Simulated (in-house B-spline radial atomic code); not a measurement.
**Rg⁵⁹⁺: excited configurations**

How much energy does it take to promote electrons of Rg⁵⁹⁺ to other shells? Each configuration is solved by itself and compared with the reference.

The numbers are computed with in-house B-spline radial atomic code version 1 (Dirac-Hartree-Fock, average of configuration, Fermi nucleus, basis-set limit), except any that are marked as measured or tabulated.

## Step 1: The atom as given

* element: roentgenium (Z = 111)
* charge: +59
* electrons: 52
* configuration: [Kr] 4d10 4f6
* Hamiltonian: Dirac-Coulomb
* nucleus: Fermi, rms radius 6.052 fm

The outer shells:

[Kr] 4d10 4f6
```
[Kr] core
4d [↑↓][↑↓][↑↓][↑↓][↑↓]
4f [↑ ][↑ ][↑ ][↑ ][↑ ][↑ ][  ]
```

The boxes draw the filling by Hund's rule, which heavy ions in jj coupling don't follow; these runs average over all states of the configuration.

The configuration is taken from the isoelectronic series, and need not be the lowest at this charge.

Input settings:

```ini
Z = 111
electrons = 52.0
configuration = [Kr] 4d10 4f6
hamiltonian = dirac
method = hf
spin_polarised = False
nucleus = fermi
rms_radius = 6.0522139476378785
mass_number = 282
atomic_mass = 282.169343
speed_of_light = 137.035999084
```

From the earlier run of the reference: total energy -43632.843135 hartree. Levels, eight at most:

| orbital | occupation | energy (eV) | <r> (bohr) |
| --- | --- | --- | --- |
| 3d5/2 | 6 | -9037.91 | 0.1109 |
| 4s1/2 | 2 | -5702.62 | 0.2254 |
| 4p1/2 | 2 | -5463.17 | 0.2203 |
| 4p3/2 | 4 | -4667.13 | 0.2561 |
| 4d3/2 | 4 | -4300.03 | 0.2450 |
| 4d5/2 | 6 | -4163.06 | 0.2543 |
| 4f5/2 | 2.57143 | -3733.47 | 0.2290 |
| 4f7/2 | 3.42857 | -3691.26 | 0.2331 |

## Step 2: Run with [Kr] 4d9 4f6 7f1

Changes to the settings of step 1:

```diff
@@ -2,3 +2,3 @@
 electrons = 52.0
-configuration = [Kr] 4d10 4f6
+configuration = [Kr] 4d9 4f6 7f1
 hamiltonian = dirac
```

The program writes no log. Results of the run, from its result record (rounded, main fields):

```text
{
  "status": "converged",
  "iterations": 8,
  "energy [hartree]": {"total": -43518.0501197, "kinetic": 62348.3182351, "nuclear": -114292.477234, "coulomb": 8949.97671231, "exact_exchange": -523.867833189},
  "breit [hartree]": {"gaunt": 83.16659, "retardation": -8.317298, "frequency_dependence": -2.44401},
  "qed [hartree]": {"uehling": -28.87816, "wichmann_kroll": 1.815678},
  "recoil [hartree]": 0.04291135,
  "orbitals [hartree, bohr; first row names the columns]": [
    ["name", "occ", "eps", "<r>"],
    ["1s1/2", 2.0, -7015.8628, 0.0099939],
    ["2s1/2", 2.0, -1518.3874, 0.040966],
    ["2p1/2", 2.0, -1479.5787, 0.031912],
    ["2p3/2", 4.0, -1100.4996, 0.045066],
    ["3s1/2", 2.0, -490.43836, 0.1079],
    ["3p1/2", 2.0, -472.15703, 0.099871],
    ["3p3/2", 4.0, -378.81511, 0.1226],
    ["3d3/2", 4.0, -351.05502, 0.10469],
    ["3d5/2", 6.0, -334.92506, 0.1109],
    ["4s1/2", 2.0, -211.7193, 0.22486],
    ["4p1/2", 2.0, -202.90406, 0.21977],
    ["4p3/2", 4.0, -173.46871, 0.25529],
    ["4d3/2", 3.6, -160.15073, 0.24392],
    ["4d5/2", 5.4, -155.07599, 0.25317],
    ["4f5/2", 2.5714, -139.3739, 0.22777],
    ["4f7/2", 3.4286, -137.80639, 0.2319],
    ["7f5/2", 0.42857, -40.242101, 1.0186],
    ["7f7/2", 0.57143, -40.027669, 1.0248]
  ],
  "sum_r [bohr^k]": {"-1": 1030.469, "1": 8.894786, "2": 2.979494},
  "energy_minus_base [hartree]": 114.793015
}
```

Wall time 0.82 s (1 thread, shared host).

energy_minus_base is the energy less that of the reference run.

## Step 3: [Kr] 4d10 4f5 5s1

Changes to the settings of step 2:

```diff
@@ -2,3 +2,3 @@
 electrons = 52.0
-configuration = [Kr] 4d9 4f6 7f1
+configuration = [Kr] 4d10 4f5 5s1
 hamiltonian = dirac
```

Main fields:

```text
{
  "status": "converged",
  "iterations": 8,
  "energy [hartree]": {"total": -43610.033347, "kinetic": 62493.2451898, "nuclear": -114600.23147, "coulomb": 9024.88693838, "exact_exchange": -527.934004831},
  "breit [hartree]": {"gaunt": 83.44722, "retardation": -8.354143, "frequency_dependence": -2.442617},
  "qed [hartree]": {"uehling": -28.93808, "wichmann_kroll": 1.819063},
  "recoil [hartree]": 0.04302607,
  "orbitals [hartree, bohr; first row names the columns]": [
    ["name", "occ", "eps", "<r>"],
    ["1s1/2", 2.0, -7013.549, 0.009994],
    ["2s1/2", 2.0, -1516.4841, 0.040972],
    ["2p1/2", 2.0, -1477.5391, 0.031919],
    ["2p3/2", 4.0, -1098.6252, 0.045079],
    ["3s1/2", 2.0, -489.12894, 0.10792],
    ["3p1/2", 2.0, -470.75631, 0.099911],
    ["3p3/2", 4.0, -377.5042, 0.12265],
    ["3d3/2", 4.0, -349.66417, 0.10463],
    ["3d5/2", 6.0, -333.56701, 0.11083],
    ["4s1/2", 2.0, -210.66781, 0.22489],
    ["4p1/2", 2.0, -201.8144, 0.21986],
    ["4p3/2", 4.0, -172.40191, 0.25552],
    ["4d3/2", 4.0, -158.91474, 0.24427],
    ["4d5/2", 6.0, -153.84597, 0.25358],
    ["4f5/2", 2.1429, -138.2697, 0.22794],
    ["4f7/2", 2.8571, -136.70268, 0.23208],
    ["5s1/2", 1.0, -113.41108, 0.40056]
  ],
  "sum_r [bohr^k]": {"-1": 1033.244, "1": 8.298053, "2": 1.992436},
  "energy_minus_base [hartree]": 22.8097881
}
```

Wall time 0.66 s (1 thread, shared host).

## Step 4: Configuration [Kr] 4d10 4f5 7d1

Changes to the settings of step 3:

```diff
@@ -2,3 +2,3 @@
 electrons = 52.0
-configuration = [Kr] 4d10 4f5 5s1
+configuration = [Kr] 4d10 4f5 7d1
 hamiltonian = dirac
```

Main fields:

```text
{
  "status": "converged",
  "iterations": 8,
  "energy [hartree]": {"total": -43539.4127185, "kinetic": 62376.7135695, "nuclear": -114338.49716, "coulomb": 8949.07332377, "exact_exchange": -526.702451697},
  "breit [hartree]": {"gaunt": 83.31089, "retardation": -8.337176, "frequency_dependence": -2.446064},
  "qed [hartree]": {"uehling": -28.87667, "wichmann_kroll": 1.815589},
  "recoil [hartree]": 0.04295177,
  "orbitals [hartree, bohr; first row names the columns]": [
    ["name", "occ", "eps", "<r>"],
    ["1s1/2", 2.0, -7015.4372, 0.0099939],
    ["2s1/2", 2.0, -1518.1305, 0.040971],
    ["2p1/2", 2.0, -1479.2653, 0.031917],
    ["2p3/2", 4.0, -1100.2884, 0.045076],
    ["3s1/2", 2.0, -490.61548, 0.10792],
    ["3p1/2", 2.0, -472.29721, 0.099895],
    ["3p3/2", 4.0, -379.00515, 0.12262],
    ["3d3/2", 4.0, -351.19943, 0.1046],
    ["3d5/2", 6.0, -335.0918, 0.1108],
    ["4s1/2", 2.0, -211.93949, 0.22478],
    ["4p1/2", 2.0, -203.15571, 0.2197],
    ["4p3/2", 4.0, -173.67721, 0.25514],
    ["4d3/2", 4.0, -160.2287, 0.24391],
    ["4d5/2", 6.0, -155.14308, 0.25317],
    ["4f5/2", 2.1429, -139.61521, 0.22755],
    ["4f7/2", 2.8571, -138.04169, 0.23168],
    ["7d3/2", 0.4, -43.171186, 0.99616],
    ["7d5/2", 0.6, -42.511004, 1.0124]
  ],
  "sum_r [bohr^k]": {"-1": 1030.884, "1": 8.895001, "2": 2.943602},
  "energy_minus_base [hartree]": 93.4304166
}
```

It took 0.78 s on 1 thread, shared host.

## Step 5: Configuration [Kr] 4d9 4f6 8s1

Changes to the settings of step 4:

```diff
@@ -2,3 +2,3 @@
 electrons = 52.0
-configuration = [Kr] 4d10 4f5 7d1
+configuration = [Kr] 4d9 4f6 8s1
 hamiltonian = dirac
```

Main fields:

```text
{
  "status": "converged",
  "iterations": 8,
  "energy [hartree]": {"total": -43514.6121965, "kinetic": 62353.5319384, "nuclear": -114282.948942, "coulomb": 8938.63541351, "exact_exchange": -523.830605991},
  "breit [hartree]": {"gaunt": 83.18439, "retardation": -8.318598, "frequency_dependence": -2.443665},
  "qed [hartree]": {"uehling": -28.8895, "wichmann_kroll": 1.816322},
  "recoil [hartree]": 0.04292783,
  "orbitals [hartree, bohr; first row names the columns]": [
    ["name", "occ", "eps", "<r>"],
    ["1s1/2", 2.0, -7016.0362, 0.0099939],
    ["2s1/2", 2.0, -1518.6141, 0.040966],
    ["2p1/2", 2.0, -1479.7886, 0.031913],
    ["2p3/2", 4.0, -1100.7249, 0.045067],
    ["3s1/2", 2.0, -490.68663, 0.1079],
    ["3p1/2", 2.0, -472.39836, 0.09987],
    ["3p3/2", 4.0, -379.05401, 0.1226],
    ["3d3/2", 4.0, -351.29483, 0.10469],
    ["3d5/2", 6.0, -335.16493, 0.1109],
    ["4s1/2", 2.0, -211.94101, 0.22483],
    ["4p1/2", 2.0, -203.12067, 0.21975],
    ["4p3/2", 4.0, -173.67584, 0.25526],
    ["4d3/2", 3.6, -160.35927, 0.24388],
    ["4d5/2", 5.4, -155.28249, 0.25312],
    ["4f5/2", 2.5714, -139.58772, 0.22772],
    ["4f7/2", 3.4286, -138.01917, 0.23185],
    ["8s1/2", 1.0, -36.681074, 1.2288]
  ],
  "sum_r [bohr^k]": {"-1": 1030.384, "1": 9.100351, "2": 3.479766},
  "energy_minus_base [hartree]": 118.230939
}
```

Wall time 0.82 s (1 thread, shared host).

Radial density 4πr²n(r) and radial functions P(r) = rR(r):

| r (bohr) | 4πr²n | 4d5/2 | 4f7/2 | 8s1/2 |
| --- | --- | --- | --- | --- |
| 0.00124 | 85.48 | 0.0002 | 0.0000 | 0.1635 |
| 0.00191 | 123.9 | 0.0006 | 0.0000 | 0.1884 |
| 0.00293 | 164.6 | 0.0018 | 0.0000 | 0.2006 |
| 0.00450 | 194.4 | 0.0060 | 0.0001 | 0.1848 |
| 0.00691 | 196.4 | 0.0190 | 0.0003 | 0.1197 |
| 0.0106 | 173.9 | 0.0573 | 0.0014 | -0.0096 |
| 0.0163 | 170.9 | 0.1618 | 0.0067 | -0.1812 |
| 0.0250 | 211.8 | 0.4071 | 0.0286 | -0.2821 |
| 0.0384 | 212.8 | 0.8644 | 0.1109 | -0.1308 |
| 0.0590 | 183.5 | 1.3765 | 0.3667 | 0.2613 |
| 0.0906 | 218.8 | 1.2245 | 0.9650 | 0.3101 |
| 0.139 | 139.1 | -0.3470 | 1.8397 | -0.3450 |
| 0.214 | 129.6 | -2.1302 | 2.2260 | -0.1805 |
| 0.328 | 57.73 | -1.7268 | 1.3984 | 0.5864 |
| 0.504 | 2.932 | -0.3883 | 0.3275 | -0.7075 |
| 0.773 | 0.6093 | -0.0157 | 0.0168 | 0.7780 |
| 1.19 | 0.8234 | 0.0000 | 0.0001 | -0.9073 |
| 1.82 | 0.2477 | 0.0000 | 0.0000 | -0.4976 |
| 2.80 | 2.268e-05 | 0.0000 | 0.0000 | -0.0048 |
| 4.30 | 6.636e-11 | 0.0000 | 0.0000 | 0.0000 |

On the record's full grid the radial density has clear maxima near r = 0.0056, 0.031, 0.091, 0.21, 0.77, 1.5 bohr.

X-ray form factor of the spherical density:

| sinθ/λ (1/Å) | f (electrons) |
| --- | --- |
| 0 | 52.000 |
| 0.1 | 51.750 |
| 0.2 | 51.064 |
| 0.3 | 50.097 |
| 0.4 | 48.994 |
| 0.6 | 46.549 |
| 0.8 | 43.553 |
| 1 | 40.005 |
| 1.4 | 32.703 |
| 1.8 | 26.184 |
| 2.5 | 18.592 |
| 4 | 12.101 |
| 6 | 7.244 |

## Step 6: Run with [Kr] 4d9 4f6 6p1

Changes to the settings of step 5:

```diff
@@ -2,3 +2,3 @@
 electrons = 52.0
-configuration = [Kr] 4d9 4f6 8s1
+configuration = [Kr] 4d9 4f6 6p1
 hamiltonian = dirac
```

Main fields:

```text
{
  "status": "converged",
  "iterations": 8,
  "energy [hartree]": {"total": -43543.8227111, "kinetic": 62383.9608407, "nuclear": -114381.207295, "coulomb": 8977.56362125, "exact_exchange": -524.139878297},
  "breit [hartree]": {"gaunt": 83.2414, "retardation": -8.327871, "frequency_dependence": -2.448273},
  "qed [hartree]": {"uehling": -28.881, "wichmann_kroll": 1.815913},
  "recoil [hartree]": 0.04292535,
  "orbitals [hartree, bohr; first row names the columns]": [
    ["name", "occ", "eps", "<r>"],
    ["1s1/2", 2.0, -7015.1109, 0.009994],
    ["2s1/2", 2.0, -1517.7549, 0.040967],
    ["2p1/2", 2.0, -1478.9247, 0.031913],
    ["2p3/2", 4.0, -1099.8821, 0.045068],
    ["3s1/2", 2.0, -489.90202, 0.1079],
    ["3p1/2", 2.0, -471.61644, 0.099876],
    ["3p3/2", 4.0, -378.28832, 0.12261],
    ["3d3/2", 4.0, -350.51186, 0.1047],
    ["3d5/2", 6.0, -334.38689, 0.11091],
    ["4s1/2", 2.0, -211.2356, 0.22488],
    ["4p1/2", 2.0, -202.42055, 0.21979],
    ["4p3/2", 4.0, -172.99559, 0.25533],
    ["4d3/2", 3.6, -159.66607, 0.24399],
    ["4d5/2", 5.4, -154.59445, 0.25324],
    ["4f5/2", 2.5714, -138.88417, 0.22785],
    ["4f7/2", 3.4286, -137.3178, 0.23199],
    ["6p1/2", 0.33333, -69.859909, 0.63201],
    ["6p3/2", 0.66667, -63.910331, 0.69204]
  ],
  "sum_r [bohr^k]": {"-1": 1031.269, "1": 8.546141, "2": 2.305205},
  "energy_minus_base [hartree]": 89.020424
}
```

Wall time 0.83 s (1 thread, shared host).

## Step 7: All configurations in order

| net move | configuration | energy above the reference (eV) | largest <r> (bohr) |
| --- | --- | --- | --- |
| 4f → 5s | [Kr] 4d10 4f5 5s1 | 620.69 | 0.401 |
| 4d → 6p | [Kr] 4d9 4f6 6p1 | 2422.37 | 0.692 |
| 4f → 7d | [Kr] 4d10 4f5 7d1 | 2542.37 | 1.01 |
| 4d → 7f | [Kr] 4d9 4f6 7f1 | 3123.68 | 1.02 |
| 4d → 8s | [Kr] 4d9 4f6 8s1 | 3217.23 | 1.23 |

Quantum defects of the promoted electron, δ = n − ζ/√(−2ε) with ζ = 60 and ε its orbital energy in hartree:

| promotion | δ |
| --- | --- |
| 4f → 5s | 1.016 |
| 4d → 6p | 0.773 |
| 4f → 7d | 0.513 |
| 4d → 7f | 0.302 |
| 4d → 8s | 0.995 |

What this shows: The energies run from 620.69 eV (4f → 5s) to 3217.23 eV (4d → 8s). Of those tabulated, the defect is largest for 5s (1.02) and least for 7f (0.30); at this charge much of the defect is relativistic. Two partly filled shells share a symmetry and can mix in the average, which may lower the energy, for: 4d → 7f. These are averages over configurations, without correlation, not spectroscopic levels.
